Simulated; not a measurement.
**NiS2: a single-point run**

Aim: a sound single-point run of NiS2. The structure is shown as the input types it. The cell is built on a prototype (3R-MoS2 type) and needn't be the phase found in nature.

Method: density functional or hybrid calculation with the settings of its input, plane waves (as first typed).

3 further runs of the same task are left out: 3 for a known fault of the program.

## Step 1: The structure to begin with

The structure is trigonal, space group R3m (No. 160). Conventional cell: a = 3.451 Å, b = 3.451 Å, c = 14.752 Å, α = 90.00°, β = 90.00°, γ = 120.00°. Ni (site symmetry 3m) is surrounded by 6 S at 2.27 Å. Around S (site symmetry 3m) lie 1 S at 2.18 Å and 3 Ni at 2.27 Å.

The input asks for a charge of +1 e on the cell.

Structure file:

```xyz
3
Lattice="1.7255 0.9962 4.9173 -1.7255 0.9962 4.9173 0.0000 -1.9925 4.9173" Properties=species:S:1:pos:R:3 pbc="T T T"
Ni    0.0000    0.0000   -0.0005
S     0.0000    0.0000    6.0078
S     0.0000    0.0000    3.8272
```

## Step 2: The run

Contents of input.yaml:

```yaml
crystal:
  lattice:
    - [1.7255316935, 0.9962361877, 4.9172994827]
    - [-1.7255316935, 0.9962361877, 4.9172994827]
    - [0.0, -1.9924723755, 4.9172994827]
  atoms:
    - { symbol: Ni, position: [-3.14065e-05, -3.14065e-05, -3.14065e-05] }
    - { symbol: S, position: [0.407258717, 0.407258717, 0.407258717] }
    - { symbol: S, position: [0.2594393562, 0.2594393562, 0.2594393562] }
kpoints:
  mp_grid: { grid: [6, 6, 6] }
hamiltonian:
  xc: r2scan
scf:
  occupations: { method: fermi_dirac, width: 0.02 }
  n_extra_bands: 4
  max_iter: 99
output:
  forces: true
  stress: true
  eigenvalues: true
total_charge: 1
```

Command:

```
$ dft run input.yaml --threads 4 --pin off --max-ram 3686MiB --backend cpu --events-out ev --progress --plain --runs-dir out
```

What happens when this is run?

The run converged and reported no error. Convergence says nothing about whether the input makes sense.

In the input, total_charge is 1. The net charge is not the one intended, so the run treats another number of electrons.

To check: delete total_charge (the default then holds).

Of two timed runs behind this (inputs of 3 atoms), the shorter needed 14 s of wall time and the longer 15 s, on 4 threads (processor not recorded). Among them: r2SCAN single point, 15 s. The program was a development build.
